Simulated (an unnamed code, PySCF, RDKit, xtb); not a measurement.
# C2H7OSc: which of the isomers drawn lies lowest?, part 2 of 2

A sample of isomers of C2H7OSc is drawn. Aim: find which of them has the lowest free energy at 298.15 K, then its properties. The sample is small against all isomers, and the most stable one of this formula need not be in it. One structure proposed beforehand is put among the starts (marked given), to see whether the search confirms or beats it.

xtb, the unnamed code and PySCF; isolated molecules.

## Step 11: c556bt at CCSD(T)/def2-SVP

input.yaml

```yaml
crystal:
  periodic: [false, false, false]
  atoms:
    - {symbol: C, position_ang: [2.372680, 0.506523, -1.089346]}
    - {symbol: C, position_ang: [-0.820477, -0.395292, 1.901420]}
    - {symbol: O, position_ang: [2.329561, -1.440055, 1.613116]}
    - {symbol: Sc, position_ang: [1.175434, -0.329514, 0.716162]}
    - {symbol: H, position_ang: [3.207871, 1.001888, -0.574776]}
    - {symbol: H, position_ang: [2.648520, -0.423042, -1.606508]}
    - {symbol: H, position_ang: [1.727168, 1.179440, -1.668644]}
    - {symbol: H, position_ang: [-1.053943, -1.468254, 1.858397]}
    - {symbol: H, position_ang: [-1.554474, 0.254086, 1.406837]}
    - {symbol: H, position_ang: [-0.488534, -0.044502, 2.888536]}
    - {symbol: H, position_ang: [2.929562, -2.022644, 2.076837]}
basis:
  gaussian: {orbitals: def2-SVP}
magnetization: {spin_polarized: true, initial_magnetization: 2}
correlation: {method: ccsd_t, frozen_orbitals: {O: 1, C: 1, Sc: 5, H: 0}}
scf: {omitted_lower_state_checks: [cluster_reference]}
```

Run with:

```
$ dft run input.yaml --threads 2 --pin off --max-ram 5220MiB --events-out events.jsonl --progress --plain --runs-dir runs
```

What it wrote (excerpt; [...] marks lines left out):

```text
Warning: RAYON_NUM_THREADS=2 ignored (pool sized by the plan → 2); use --threads N
Functional definition: HF
  name "HF"
[...]
1137 factors; integrals over basis functions are off by at most 1.1e-3 eV
[...]
mean field -24875.89667254 eV, -914.1723412276 hartree, gradient 2.3e-6 eV, S^2 2.010994; 14 other end points of the search recorded, 0 dependent functions left out
8 core orbitals not correlated: weight in the atoms' cores, before any rotation towards them, 1.000 or more for the frozen orbitals, at most 0.000 for the correlated occupied ones
reference -24875.89667254 eV, -914.1723412276 hartree; 17, 15 occupied and 83, 85 virtual orbitals, 1137 factors
second order -18.34243559 eV of doubles, -0.00000000 eV of singles
cycle   1  -19.29801863 eV  change   -9.6e-1 eV  update   1.3e-1
[...]
cycle  17  -20.12974768 eV  change    6.7e-6 eV  update   3.4e-5
perturbative correction -0.61699705 eV, -0.0226742234 hartree
Total energy: -24896.64341728 eV, -914.9347700339 hartree
Checks for a lower state left out: cluster_reference
```

It took 74 s on 2 threads of Arm Neoverse V2, shared host; peak memory 1.2 GiB.

## Step 12: The ranking

Energies in kcal/mol from c556b; G adds the thermal terms to the CCSD(T)/def2-SVP + MP2/def2-TZVPP - MP2/def2-SVP energy. The columns left of the relaxed level are at the tight-binding geometries.

```tsv
label	SMILES	spin	r2SCAN-D4/def2-SVP	PBE0-D4/def2-SVP	HF/def2-SVP	MP2/def2-SVP	CCSD(T)/def2-SVP + MP2/def2-TZVPP - MP2/def2-SVP	G	share at equilibrium	T1
c556b	[CH3][Sc]([CH3])[OH]	singlet	0.0	0.0	0.0	0.0	0.0	0.0	100.0 %	0.012
c556bt	[CH3][Sc]([CH3])[OH]	triplet	55.3	60.6	62.3	81.1	69.2	68.6	< 0.1 %	0.062
```

Lowest found: c556b, `[CH3][Sc]([CH3])[OH]`, a singlet of point group Cs. Bond lengths: C1–Sc4 2.194 Å, C2–Sc4 2.194 Å, O3–Sc4 1.840 Å, C1–H5 1.107 Å, C1–H6 1.107 Å, C1–H7 1.107 Å, C2–H8 1.107 Å, C2–H9 1.107 Å, C2–H10 1.107 Å, O3–H11 0.957 Å. Some angles: C1–Sc4–C2 118.4°, C1–Sc4–O3 120.8°, C2–Sc4–O3 120.7°, Sc4–C1–H5 112.7°, Sc4–C1–H6 112.7°, Sc4–C1–H7 111.3°, Sc4–C2–H8 112.7°, Sc4–C2–H9 111.3°, Sc4–C2–H10 112.7°, Sc4–O3–H11 178.9°.

```xyz
11

C     2.1009    0.4681   -0.8697
C    -0.5928   -0.2926    1.6536
O     2.6054   -1.7299    1.8205
Sc    1.4669   -0.5735    0.9536
H     2.9458    1.1614   -0.6941
H     2.4394   -0.2257   -1.6626
H     1.2758    1.0691   -1.2972
H    -1.1610   -1.2411    1.6998
H    -1.1551    0.3881    0.9863
H    -0.6438    0.1401    2.6711
H     3.1919   -2.3453    2.2607
```

## Step 13: Density, orbitals and dipole (PBE0/def2-TZVPD)

input.yaml

```yaml
crystal:
  periodic: [false, false, false]
  atoms:
    - {symbol: C, position_ang: [2.100946, 0.468093, -0.869732]}
    - {symbol: C, position_ang: [-0.592836, -0.292617, 1.653564]}
    - {symbol: O, position_ang: [2.605364, -1.729916, 1.820544]}
    - {symbol: Sc, position_ang: [1.466927, -0.573542, 0.953603]}
    - {symbol: H, position_ang: [2.945782, 1.161443, -0.694054]}
    - {symbol: H, position_ang: [2.439383, -0.225729, -1.662608]}
    - {symbol: H, position_ang: [1.275767, 1.069078, -1.297182]}
    - {symbol: H, position_ang: [-1.161045, -1.241112, 1.699831]}
    - {symbol: H, position_ang: [-1.155067, 0.388145, 0.986278]}
    - {symbol: H, position_ang: [-0.643763, 0.140099, 2.671132]}
    - {symbol: H, position_ang: [3.191911, -2.345308, 2.260655]}
basis:
  gaussian: {orbitals: def2-TZVPD}
hamiltonian: {xc: {name: PBE0}}
output: {forces: true, orbitals: {seedname: orbitals}}
```

Run with:

```
$ dft run input.yaml --threads 2 --pin off --max-ram 5220MiB --events-out events.jsonl --progress --plain --runs-dir runs
```

What it wrote (excerpt; [...] marks lines left out):

```text
Warning: RAYON_NUM_THREADS=2 ignored (pool sized by the plan → 2); use --threads N
[... 2 set-up lines as earlier in the session ...]
[...]
1449 factors; their error is unknown
[...]
mean field -24928.05318709 eV, -916.0890577844 hartree, gradient 1.7e-5 eV, S^2 0.000000; 0 other end points of the search recorded, 0 dependent functions left out
[...]
reference -24928.05323506 eV, -916.0890595472 hartree; 24, 24 occupied and 201, 201 virtual orbitals, 1449 factors
Total energy: -24928.05323506 eV, -916.0890595472 hartree
Atom 0 at     2.100946     0.468093    -0.869732 Å, force     0.092628     0.147402    -0.260896 eV/Å
Atom 1 at    -0.592836    -0.292617     1.653564 Å, force    -0.294303     0.038083     0.101560 eV/Å
Atom 2 at     2.605364    -1.729916     1.820544 Å, force     0.477659    -0.493254     0.361082 eV/Å
Atom 3 at     1.466927    -0.573542     0.953603 Å, force    -0.290537     0.297898    -0.220414 eV/Å
Atom 4 at     2.945782     1.161443    -0.694054 Å, force    -0.198920    -0.157680    -0.059181 eV/Å
Atom 5 at     2.439383    -0.225729    -1.662608 Å, force    -0.077139     0.178759     0.175479 eV/Å
Atom 6 at     1.275767     1.069078    -1.297182 Å, force     0.206910    -0.135318     0.085762 eV/Å
Atom 7 at    -1.161045    -1.241112     1.699831 Å, force     0.118512     0.233552    -0.005356 eV/Å
Atom 8 at    -1.155067     0.388145     0.986278 Å, force     0.116007    -0.162281     0.169279 eV/Å
Atom 9 at    -0.643763     0.140099     2.671132 Å, force    -0.006662    -0.101575    -0.240144 eV/Å
Atom 10 at     3.191911    -2.345308     2.260655 Å, force    -0.144155     0.154415    -0.107169 eV/Å
Dipole moment:     0.219009    -0.179507     0.179457 e Å
```

Run time: 9 s. Hardware: 2 threads of Arm Neoverse V2, shared host; peak memory 0.62 GiB.

## Step 14: Frequencies after a tight-binding relaxation (GFN2-xTB)

start.xyz

```xyz
11
c556b
C      2.100946     0.468093    -0.869732
C     -0.592836    -0.292617     1.653564
O      2.605364    -1.729916     1.820544
Sc     1.466927    -0.573542     0.953603
H      2.945782     1.161443    -0.694054
H      2.439383    -0.225729    -1.662608
H      1.275767     1.069078    -1.297182
H     -1.161045    -1.241112     1.699831
H     -1.155067     0.388145     0.986278
H     -0.643763     0.140099     2.671132
H      3.191911    -2.345308     2.260655
```

Run with:

```
$ xtb start.xyz --gfn 2 --ohess tight
```

What it wrote (excerpt; [...] marks lines left out):

```text
* xtb version 6.7.1
[...]
          :  # basis functions                  29          :
[...]
          :  # electrons                        24          :
[...]
          :  Hamiltonian                  GFN2-xTB          :
[...]
          :  net charge                          0          :
          :  unpaired electrons                  0          :
[...]
   *** convergence criteria satisfied after 17 iterations ***
[...]
   *** GEOMETRY OPTIMIZATION CONVERGED AFTER 19 ITERATIONS ***
[...]
   *** convergence criteria satisfied after 3 iterations ***
[...]
         ::                     SUMMARY                     ::
         :::::::::::::::::::::::::::::::::::::::::::::::::::::
         :: total energy             -12.899753680813 Eh    ::
         :: gradient norm              0.000140881456 Eh/a0 ::
         :: HOMO-LUMO gap              1.657849930111 eV    ::
         ::.................................................::
         :: SCC energy               -13.024712640126 Eh    ::
         :: -> isotropic ES            0.098982068511 Eh    ::
         :: -> anisotropic ES         -0.002305034368 Eh    ::
         :: -> anisotropic XC         -0.024286577651 Eh    ::
         :: -> dispersion             -0.004176376814 Eh    ::
         :: repulsion energy           0.124958959313 Eh    ::
         :: add. restraining           0.000000000000 Eh    ::
         :: total charge              -0.000000000000 e     ::
         :::::::::::::::::::::::::::::::::::::::::::::::::::::
[...]
        12        2.0000           -0.3385893              -9.2135 (HOMO)
        13                         -0.2776644              -7.5556 (LUMO)
[...]
molecular dipole:
                 x           y           z       tot (Debye)
 q only:       -0.483       0.481      -0.370
   full:       -0.218       0.219      -0.166       0.891
molecular quadrupole (traceless):
[...]
          | TOTAL ENERGY              -12.899753680813 Eh   |
          | TOTAL ENTHALPY            -12.812386136508 Eh   |
          | TOTAL FREE ENERGY         -12.856502001589 Eh   |
          | GRADIENT NORM               0.000140889366 Eh/α |
[...]
```

## Step 15: Electronic excitations (TD-CAM-B3LYP/def2-SVPD)

An in-house driver calls PySCF's response routines at TD-CAM-B3LYP/def2-SVPD; it has no typed input.

What it wrote:

```text
coarse grid: 40288 points
cycle   1  E = -915.8926757582  dE = -1.110e-02  |g| = 9.812e-01  |ddm| = 3.984e+00
cycle   2  E = -915.8620700201  dE =  3.061e-02  |g| = 1.162e+00  |ddm| = 2.337e+00
cycle   3  E = -916.1406960790  dE = -2.786e-01  |g| = 2.273e-01  |ddm| = 1.038e+00
cycle   4  E = -916.1521184005  dE = -1.142e-02  |g| = 5.201e-02  |ddm| = 3.514e-01
cycle   5  E = -916.1528847227  dE = -7.663e-04  |g| = 8.000e-03  |ddm| = 7.263e-02
cycle   6  E = -916.1529132467  dE = -2.852e-05  |g| = 3.893e-03  |ddm| = 1.485e-02
cycle   7  E = -916.1529229862  dE = -9.740e-06  |g| = 1.158e-03  |ddm| = 1.075e-02
final grid: 84272 points
cycle   8  E = -916.1528631037  dE = -1.673e-06  |g| = 8.135e-04  |ddm| = 4.667e-03
cycle   9  E = -916.1528634872  dE = -3.835e-07  |g| = 7.927e-04  |ddm| = 3.030e-03
cycle  10  E = -916.1528636978  dE = -2.106e-07  |g| = 1.709e-04  |ddm| = 9.321e-04
cycle  11  E = -916.1528637706  dE = -7.279e-08  |g| = 8.603e-05  |ddm| = 1.380e-03
cycle  12  E = -916.1528637737  dE = -3.088e-09  |g| = 2.884e-05  |ddm| = 2.432e-04
cycle  13  E = -916.1528637738  dE = -1.887e-10  |g| = 6.186e-06  |ddm| = 2.920e-05
converged SCF energy = -916.1528637738

Static polarisability (au): isotropic 66.680, principal 51.389 71.217 77.436

Singlet excitations
state   eV       nm        f      main configurations
  1   3.1551    393.0   0.00055   H->L 0.92
  2   3.8727    320.1   0.00003   H-1->L 0.93
  3   3.9630    312.9   0.00967   H->L+1 0.98
  4   4.2469    291.9   0.00001   H->L+2 0.77, H->L+4 0.20
  5   4.5773    270.9   0.00010   H-1->L+1 0.97
  6   4.9416    250.9   0.00802   H-1->L+2 0.76, H-1->L+4 0.22
  7   4.9946    248.2   0.00700   H->L+7 0.75, H->L+5 0.20
  8   5.7289    216.4   0.00856   H-1->L+7 0.55, H->L+8 0.26, H-1->L+5 0.12

Triplet excitations (Tamm-Dancoff, eV): 2.9781 3.5997 3.6181
```

The roots found:

```tsv
excited state	energy (eV)	strength
1	3.155	0.0006
2	3.873	0.0000
3	3.963	0.0097
4	4.247	0.0000
5	4.577	0.0001
6	4.942	0.0080
7	4.995	0.0070
8	5.729	0.0086
```

## Step 16: NMR shieldings (GIAO PBE0/pcSseg-1)

An in-house driver calls PySCF's response routines at GIAO PBE0/pcSseg-1; it has no typed input.

What it wrote:

```text
coarse grid: 40288 points
cycle   1  E = -915.4812099317  dE =  1.229e-01  |g| = 1.368e+00  |ddm| = 3.278e+00
cycle   2  E = -915.4043290682  dE =  7.688e-02  |g| = 1.572e+00  |ddm| = 2.889e+00
cycle   3  E = -915.8985558775  dE = -4.942e-01  |g| = 3.162e-01  |ddm| = 1.740e+00
cycle   4  E = -915.9108615414  dE = -1.231e-02  |g| = 2.099e-01  |ddm| = 3.519e-01
cycle   5  E = -915.9191882435  dE = -8.327e-03  |g| = 1.917e-02  |ddm| = 1.144e-01
cycle   6  E = -915.9192448546  dE = -5.661e-05  |g| = 1.035e-02  |ddm| = 2.190e-02
cycle   7  E = -915.9192724082  dE = -2.755e-05  |g| = 1.810e-03  |ddm| = 9.011e-03
cycle   8  E = -915.9192731820  dE = -7.738e-07  |g| = 2.733e-04  |ddm| = 1.885e-03
final grid: 84272 points
cycle   9  E = -915.9192414081  dE = -3.062e-08  |g| = 3.160e-04  |ddm| = 9.381e-04
cycle  10  E = -915.9192413715  dE =  3.652e-08  |g| = 5.180e-04  |ddm| = 7.204e-04
cycle  11  E = -915.9192414340  dE = -6.240e-08  |g| = 6.296e-05  |ddm| = 4.504e-04
cycle  12  E = -915.9192414346  dE = -6.723e-10  |g| = 1.451e-05  |ddm| = 4.093e-05
converged SCF energy = -915.9192414346

GIAO shielding tensors (ppm)
atom      isotropic    diamagn.    paramagn.     s11        s22        s33       span
  0 C      155.088     254.159     -99.071    126.805    143.289    195.170     68.364
  1 C      155.085     254.102     -99.017    126.808    143.280    195.167     68.360
  2 O      119.419     395.407    -275.989    -34.392     43.122    349.526    383.919
  3 Sc      92.172    1509.061   -1416.889   -630.144    225.292    681.367   1311.512
  4 H       31.166      28.989       2.177     29.015     30.176     34.308      5.293
  5 H       31.088      29.684       1.404     29.056     30.090     34.118      5.062
  6 H       31.041      31.325      -0.283     28.829     31.475     32.821      3.992
  7 H       31.093      30.049       1.043     29.054     30.095     34.129      5.076
  8 H       31.041      31.425      -0.384     28.829     31.476     32.818      3.989
  9 H       31.162      29.349       1.813     29.016     30.171     34.297      5.280
 10 H       29.798      31.207      -1.409     23.727     24.242     41.425     17.698
```

Isotropic shieldings, averaged over atoms that the bond graph makes equivalent (absolute, not shifts):

```tsv
atoms	shielding (ppm)
C1, C2	155.1
O3	119.4
Sc4	92.2
H5, H6, H7, H8, H9, H10	31.10
H11	29.80
```

## Step 17: The cation at the same geometry (PBE0/def2-TZVPD)

Edit input.yaml of step 13 so:

```diff
@@ -16,3 +16,4 @@
   gaussian: {orbitals: def2-TZVPD}
+total_charge: 1
+magnetization: {spin_polarized: true, initial_magnetization: 1}
 hamiltonian: {xc: {name: PBE0}}
-output: {forces: true, orbitals: {seedname: orbitals}}
```

Run with:

```
$ dft run input.yaml --threads 2 --pin off --max-ram 5220MiB --events-out events.jsonl --progress --plain --runs-dir runs
```

What it wrote:

```text
Warning: RAYON_NUM_THREADS=2 ignored (pool sized by the plan → 2); use --threads N
[... 2 set-up lines as earlier in the session ...]
  parameter a = 0.25
  parameter kappa = 0.804
  parameter beta = 0.06672455060314922
  exchange = (1 - a)*pbe_x(kappa = kappa, mu = beta*pi^2/3) + a*exact_x
  correlation = pbe_c(beta = beta)
1449 factors; their error is unknown
mean field evaluation 1: about -24895.9110 eV, gradient 7.9e1 eV
mean field evaluation 2: about -24698.7681 eV, gradient 2.2e2 eV
mean field evaluation 4: about -24918.6264 eV, gradient 1.5e1 eV
mean field evaluation 8: about -24919.5744 eV, gradient 2.9e-1 eV
mean field evaluation 16: about -24919.6141 eV, gradient 1.1e-3 eV
mean field -24919.61411528 eV, -915.7789276155 hartree, gradient 5.9e-5 eV, S^2 0.764154; 2 other end points of the search recorded, 0 dependent functions left out
reference -24919.61415686 eV, -915.7789291434 hartree; 24, 23 occupied and 201, 202 virtual orbitals, 1449 factors
Total energy: -24919.61415686 eV, -915.7789291434 hartree
```

Run time: 15 s. Hardware: 2 threads of Arm Neoverse V2, shared host; peak memory 0.76 GiB.

Difference from the parent: 8.44 eV.

## Step 18: The anion at the same geometry (PBE0/def2-TZVPD)

Edit input.yaml of step 17 so:

```diff
@@ -16,4 +16,5 @@
   gaussian: {orbitals: def2-TZVPD}
-total_charge: 1
+total_charge: -1
 magnetization: {spin_polarized: true, initial_magnetization: 1}
 hamiltonian: {xc: {name: PBE0}}
+scf: {lower_state_search: "off"}
```

Run with:

```
$ dft run input.yaml --threads 2 --pin off --max-ram 5220MiB --events-out events.jsonl --progress --plain --runs-dir runs
```

What it wrote (excerpt; [...] marks lines left out):

```text
Warning: RAYON_NUM_THREADS=2 ignored (pool sized by the plan → 2); use --threads N
[... 2 set-up lines as earlier in the session ...]
[...]
1449 factors; their error is unknown
[...]
mean field -24928.30276988 eV, -916.0982297826 hartree, gradient 7.8e-6 eV, S^2 0.751140; 0 other end points of the search recorded, 0 dependent functions left out
reference -24928.30282358 eV, -916.0982317560 hartree; 25, 24 occupied and 200, 201 virtual orbitals, 1449 factors
Total energy: -24928.30282358 eV, -916.0982317560 hartree
Checks for a lower state left out: stability, starts, cluster_reference, orbital_swaps, neighbouring_geometries, increment
```

It took 8.7 s on 2 threads of Arm Neoverse V2, shared host; peak memory 0.69 GiB.

Parent less the species with the added electron: 0.25 eV.

## Step 19: The triplet at the same geometry (PBE0/def2-TZVPD)

Edit input.yaml of step 18 so:

```diff
@@ -15,6 +15,8 @@
 basis:
-  gaussian: {orbitals: def2-TZVPD}
-total_charge: -1
-magnetization: {spin_polarized: true, initial_magnetization: 1}
-hamiltonian: {xc: {name: PBE0}}
-scf: {lower_state_search: "off"}
+  gaussian:
+    orbitals: def2-TZVPD
+magnetization:
+  spin_polarized: true
+  initial_magnetization: 2
+hamiltonian:
+  xc: pbe0
```

Run with:

```
$ dft run input.yaml --threads 2 --pin off --max-ram 5220MiB --events-out events.jsonl --progress --plain --runs-dir runs
```

What it wrote (excerpt; [...] marks lines left out):

```text
Warning: RAYON_NUM_THREADS=2 ignored (pool sized by the plan → 2); use --threads N
[... 7 set-up lines as earlier in the session ...]
1449 factors; their error is unknown
mean field evaluation 1: about -24911.5043 eV, gradient 5.9e1 eV
mean field evaluation 2: about -24882.0521 eV, gradient 1.0e2 eV
mean field evaluation 4: about -24924.8673 eV, gradient 3.9e0 eV
mean field evaluation 8: about -24924.9569 eV, gradient 2.0e-1 eV
mean field evaluation 16: about -24924.9952 eV, gradient 3.4e-3 eV
mean field evaluation 32: about -24924.9302 eV, gradient 1.1e0 eV
mean field -24924.99524010 eV, -915.9766803053 hartree, gradient 1.8e-5 eV, S^2 2.008441; 6 other end points of the search recorded, 0 dependent functions left out
reference -24924.99530126 eV, -915.9766825528 hartree; 25, 23 occupied and 200, 202 virtual orbitals, 1449 factors
Total energy: -24924.99530126 eV, -915.9766825528 hartree
```

Wall time 22 s (2 threads of Arm Neoverse V2, shared host); peak memory 0.76 GiB.

It lies 3.06 eV above the singlet.

## Step 20: Outcome

The summary covers parts 1 to 2.

| quantity | value |
| --- | --- |
| lowest structure found | [CH3][Sc]([CH3])[OH], singlet, Cs |
| next finalist | [CH3][Sc]([CH3])[OH], triplet, 68.6 kcal/mol higher in G |
| share at equilibrium, among the finalists | 100.0 % |
| funnel | 8 starts, 3 minima at GFN2-xTB, 5 screening runs, 3 relaxed, 2 ranked |
| harmonic wavenumbers, lowest and highest (PBE0-D4/def2-SVP) | 14 and 4007 cm⁻¹ |
| rotational constants, same geometry | 0.1553, 0.1407, 0.07595 cm⁻¹ |
| dipole moment (PBE0/def2-TZVPD) | 1.61 D |
| HOMO energy (PBE0/def2-TZVPD) | -6.53 eV |
| LUMO energy (PBE0/def2-TZVPD) | -1.67 eV |
| HOMO–LUMO gap (PBE0/def2-TZVPD) | 4.87 eV |
| lowest excitation (TD-CAM-B3LYP/def2-SVPD) | 3.16 eV (f = 0.001) |
| lowest triplet excitation, same level, Tamm-Dancoff | 2.98 eV |
| vertical ionisation energy | 8.44 eV |
| vertical electron affinity | 0.25 eV |
| vertical triplet less singlet | +3.06 eV |

What this shows: `[CH3][Sc]([CH3])[OH]` comes out lowest. The margin of 68.6 kcal/mol over the next finalist is beyond the usual error of the last level; it says nothing of structures that weren't ranked. r2SCAN-D4/def2-SVP, PBE0-D4/def2-SVP, HF/def2-SVP and MP2/def2-SVP already put its bonding pattern lowest among the structures in one piece. A large T1 diagnostic among the finalists warns that one reference determinant may not suffice. It concerns: the finalist [CH3][Sc]([CH3])[OH] (triplet). The structure proposed beforehand is the winner. The search is not exhaustive (a finite list of starts, one conformer a finalist), so a lower isomer can't be ruled out. Only 1 drawn pattern was tried, so whole families of isomers are missing, and the result ranks this sample alone.
